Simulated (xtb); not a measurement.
**CH8BrPSi2 (SMILES C[SiH2]P[SiH2]Br): GFN0-xTB**

What is the energy change on altering one bond length of CH8BrPSi2 at GFN0-xTB? 

Program for the calculation: xtb 6.7.1.

19 further runs of the same task are left out: 19 set aside as unsound or not needed.

**1. Starting point**

The species is CH8BrPSi2 (13 atoms), meant as a singlet with charge 0. As SMILES, `C[SiH2]P[SiH2]Br`. The shape is that of a GFN2-xTB optimisation. This is one conformer, not always the lowest.

Bond lengths: C1–Si2 1.898 Å, Si2–P3 2.255 Å, P3–Si4 2.218 Å, Si4–Br5 2.225 Å, C1–H6 1.085 Å, C1–H7 1.088 Å, C1–H8 1.087 Å, Si2–H9 1.466 Å, Si2–H10 1.467 Å, P3–H11 1.378 Å, Si4–H12 1.458 Å, Si4–H13 1.457 Å. Some angles: C1–Si2–P3 107.0°, Si2–P3–Si4 103.6°, P3–Si4–Br5 115.5°, C1–Si2–H9 112.6°, C1–Si2–H10 111.0°, P3–Si2–H9 103.9°, P3–Si2–H10 111.2°, Si2–C1–H6 110.6°, Si2–C1–H7 111.3°, Si2–C1–H8 111.5°.

**2. Energy and forces at GFN0-xTB**

Input file mol.coord:

```
$coord
     -2.437708906245      1.902614056796      2.009194610225  c
      0.654242081607      2.651512519985      0.350941038604  si
      3.099793351269     -0.826490617866      0.641826580968  p
      0.864663085584     -3.773518509220     -1.329781376638  si
     -1.300169368265     -2.462313140387     -4.688259337107  br
     -3.496220097693      3.621168789053      2.370869293217  h
     -2.112808293638      0.971942837679      3.812427970126  h
     -3.626422227679      0.674575534708      0.868159078914  h
      2.119441232335      4.603977551948      1.658877181241  h
      0.218055497521      3.353810336941     -2.294732227656  h
      4.602163414869     -0.239787347954     -1.402403551607  h
     -1.093508919276     -4.742966908414      0.348125346679  h
      2.508479149612     -5.734544000528     -2.345244606967  h
$end
```

Run with:

```bash
$ xtb mol.coord --json --chrg 0 --uhf 0 --gfn 0 --grad | tee out.txt
```

The program printed, shortened:

```text
* xtb version 6.7.1
[...]
          :  # basis functions                  60          :
[...]
          :  # electrons                        32          :
[...]
 Zeroth order Hamiltonian       ...        0 min,  0.001 sec (  8.855%)
[...]
         ::                     SUMMARY                     ::
         :::::::::::::::::::::::::::::::::::::::::::::::::::::
         :: total energy             -16.330303842905 Eh    ::
         :: gradient norm              0.024925024136 Eh/a0 ::
         :: HOMO-LUMO gap              3.620484565344 eV    ::
         ::.................................................::
         :: H0 energy                -16.382293539230 Eh    ::
         :: repulsion energy           0.160186801963 Eh    ::
         :: electrostat energy        -0.103570410260 Eh    ::
         :: -> Gsolv                   0.000000000000 Eh    ::
         ::    -> Gsasa                0.000000000000 Eh    ::
         ::    -> Gshift               0.000000000000 Eh    ::
         :: dispersion energy         -0.004626695378 Eh    ::
         :: short-range corr.          0.000000000000 Eh    ::
         :: add. restraining           0.000000000000 Eh    ::
         :: total charge               0.000000000000 e     ::
         :::::::::::::::::::::::::::::::::::::::::::::::::::::
[...]
        16        2.0000           -0.3921950             -10.6722 (HOMO)
        17                         -0.2591446              -7.0517 (LUMO)
[...]
     #   Z          covCN         q      C6AA      α(0)
     1   6 c        3.650    -0.713    44.325     9.668
     2  14 si       3.639     0.478   138.499    21.784
     3  15 p        2.837    -0.014   164.690    23.007
     4  14 si       3.600     0.445   140.052    21.937
     5  35 br       0.830    -0.350   190.197    22.250
     6   1 h        0.925     0.190     1.149     1.676
     7   1 h        0.925     0.177     1.223     1.729
     8   1 h        0.925     0.195     1.127     1.660
     9   1 h        0.918    -0.106     5.764     3.755
    10   1 h        0.917    -0.086     5.089     3.528
    11   1 h        0.977    -0.031     3.639     2.981
    12   1 h        0.920    -0.096     5.422     3.642
    13   1 h        0.920    -0.089     5.208     3.569
[...]
     #   Z sym  total        # sym  WBO       # sym  WBO       # sym  WBO
 ---------------------------------------------------------------------------
     1   6 c    3.891 --     2 si   0.984     7 h    0.952     6 h    0.951
                             8 h    0.950
     2  14 si   3.999 --     3 p    1.029     1 c    0.984    10 h    0.877
                             9 h    0.876
     3  15 p    3.149 --     4 si   1.043     2 si   1.029    11 h    0.926
     4  14 si   4.048 --     5 br   1.138     3 p    1.043    12 h    0.864
                            13 h    0.862
     5  35 br   1.234 --     4 si   1.138
     6   1 h    0.984 --     1 c    0.951
     7   1 h    0.982 --     1 c    0.952
     8   1 h    0.981 --     1 c    0.950
     9   1 h    0.918 --     2 si   0.876
    10   1 h    0.920 --     2 si   0.877
[...]
          | TOTAL ENERGY              -16.330303842905 Eh   |
          | GRADIENT NORM               0.024925024136 Eh/α |
          | HOMO-LUMO GAP               3.620484565344 eV   |
           -------------------------------------------------
[...]
```

Standard error:

```text
normal termination of xtb
```

Wall time 0.079 s (1 thread of AMD EPYC, shared host).

**3. The distorted shape, same level**

Input file geom.xyz:

```xyz
13

C     -1.678200     1.558937     1.017043
Si    -0.042010     1.955237     0.139533
P      1.640340    -0.437360     0.339640
Si     0.457560    -1.996860    -0.703690
Br    -0.688020    -1.303000    -2.480920
H     -2.238340     2.468357     1.208433
H     -1.506270     1.066447     1.971273
H     -2.307240     0.909087     0.413233
H      0.733340     2.988437     0.831663
H     -0.272830     2.326877    -1.260497
H      2.435360    -0.126890    -0.742120
H     -0.578660    -2.509870     0.184220
H      1.327430    -3.034590    -1.241050
```

Run with:

```bash
$ xtb geom.xyz --gfn0 --grad --json > geom.out 2> xtb.err
```

The program printed, shortened:

```text
* xtb version 6.7.1
[...]
[WARNING] Please study the warnings concerning your input carefully
-1- prog_main_parseArguments: The use of '--gfn0' is discouraged, please use '--gfn 0' next time
########################################################################
[...]
          :  # basis functions                  60          :
[...]
          :  # electrons                        32          :
[...]
 Zeroth order Hamiltonian       ...        0 min,  0.001 sec (  8.312%)
[...]
         ::                     SUMMARY                     ::
         :::::::::::::::::::::::::::::::::::::::::::::::::::::
         :: total energy             -16.292770770605 Eh    ::
         :: gradient norm              0.039445540269 Eh/a0 ::
         :: HOMO-LUMO gap              2.205271178160 eV    ::
         ::.................................................::
         :: H0 energy                -16.331150632499 Eh    ::
         :: repulsion energy           0.149764486189 Eh    ::
         :: electrostat energy        -0.106829059590 Eh    ::
         :: -> Gsolv                   0.000000000000 Eh    ::
         ::    -> Gsasa                0.000000000000 Eh    ::
         ::    -> Gshift               0.000000000000 Eh    ::
         :: dispersion energy         -0.004555564706 Eh    ::
         :: short-range corr.          0.000000000000 Eh    ::
         :: add. restraining           0.000000000000 Eh    ::
         :: total charge              -0.000000000000 e     ::
         :::::::::::::::::::::::::::::::::::::::::::::::::::::
[...]
        16        2.0000           -0.3816055             -10.3840 (HOMO)
        17                         -0.3005633              -8.1787 (LUMO)
[...]
          | TOTAL ENERGY              -16.292770770605 Eh   |
          | GRADIENT NORM               0.039445540269 Eh/α |
          | HOMO-LUMO GAP               2.205271178160 eV   |
           -------------------------------------------------
[...]
```

Standard error:

```text
normal termination of xtb
```

Wall time 0.096 s (1 thread of AMD EPYC, shared host).

**4. What came out**

Level: GFN0-xTB.

| quantity | value |
| --- | --- |
| first shape: total energy | -16.33030 Eh |
| first shape: dipole moment | 1.31 D |
| first shape: HOMO energy | -10.67 eV |
| first shape: LUMO energy | -7.05 eV |
| first shape: HOMO–LUMO gap | 3.62 eV |
| first shape: dispersion energy | -12.15 kJ/mol |
| first shape: largest force on an atom | 0.537 eV/Å |
| first shape: mean polarisability (D4 model) | 121.2 bohr³ |
| distorted shape: total energy | -16.29277 Eh |
| distorted shape: dipole moment | 5.86 D |
| distorted shape: HOMO energy | -10.38 eV |
| distorted shape: LUMO energy | -8.18 eV |
| distorted shape: HOMO–LUMO gap | 2.21 eV |
| distorted shape: dispersion energy | -11.96 kJ/mol |
| distorted shape: largest force on an atom | 1.470 eV/Å |
| distorted shape: mean polarisability (D4 model) | 130.6 bohr³ |
| energy change with the Si2–P3 bond stretched from 2.255 to 2.932 Å | 1.021 eV |

**Reading.** With the Si2–P3 bond stretched from 2.255 to 2.932 Å the energy rises by 1.02 eV (24 kcal/mol). The first shape isn't relaxed at this level, so the change isn't measured from a minimum. The largest force (first shape) is 0.54 eV/Å: the shape isn't a stationary point for this species at this level.
